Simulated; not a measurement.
# CH₅FGeN₂, SMILES NC=[N][GeH2][F]: vertical energies of changing the electron count

Computed with the DFT code, driven from Python.

Script `ch5fgen2.py`:
```python
from dataclasses import dataclass

import dft as az
from ase import Atoms


@dataclass(frozen=True)
class Options:
    basis_set: str = 'def2-SVPD'
    functional: str = 'hf'


cfg = Options()


def energy(molecule, charge=0, unpaired=0):
    calc = molecule.calculation().basis(gaussian=cfg.basis_set).functional(cfg.functional)
    if charge:
        calc = calc.charge(charge)
    if unpaired:
        calc = calc.spin('collinear', total=unpaired)
    report = calc.run(threads=1).report
    if report['published_state_doubts']:
        print('  doubts:', report['published_state_doubts'])
    return report['free_energy_ev']

atoms = Atoms(['N', 'C', 'N', 'Ge', 'F', 'H', 'H', 'H', 'H', 'H'], positions=[
    [0.0162, -0.8042, 1.4498],
    [-0.7122, -1.1702, 0.244],
    [-0.6635, -0.4981, -0.8807],
    [0.421, 1.0868, -1.128],
    [0.1577, 1.6107, -2.8013],
    [0.5617, 0.1121, 1.4853],
    [-0.1052, -1.3343, 2.3058],
    [-1.2697, -2.0503, 0.262],
    [-0.1716, 2.1887, -0.1181],
    [1.8487, 0.8075, -0.8158],
])
system = az.Crystal.molecule_from_ase(atoms)

parent = energy(system, 0, 0)
cation = energy(system, 1, 1)
print(f'E(N)   = {parent:.5f} eV')
print(f'E(N-1) = {cation:.5f} eV  (1 unpaired)')
print(f'vertical ionisation energy {cation - parent:.3f} eV')
```

```console
$ python ch5fgen2.py
E(N)   = -63240.53703 eV
E(N-1) = -63232.65853 eV  (1 unpaired)
vertical ionisation energy 7.878 eV
```

At this unrelaxed geometry removing an electron costs 7.88 eV.

These settings explore the input space; basis and method may be short of convergence. The geometry is a force-field or estimated start, not a minimum of this method, and the basis set is short of its limit. All parts are taken at fixed geometry, without zero-point energy. At an unrelaxed start these energies can be a whole eV from those at the minimum, and a small affinity can change sign. Hartree-Fock leaves correlation out, so bond, atomisation and ionisation energies come out well too low. Hardware and time: 78 s on 1 thread of Arm Neoverse V1, on a shared host, peak memory 0.87 GiB.
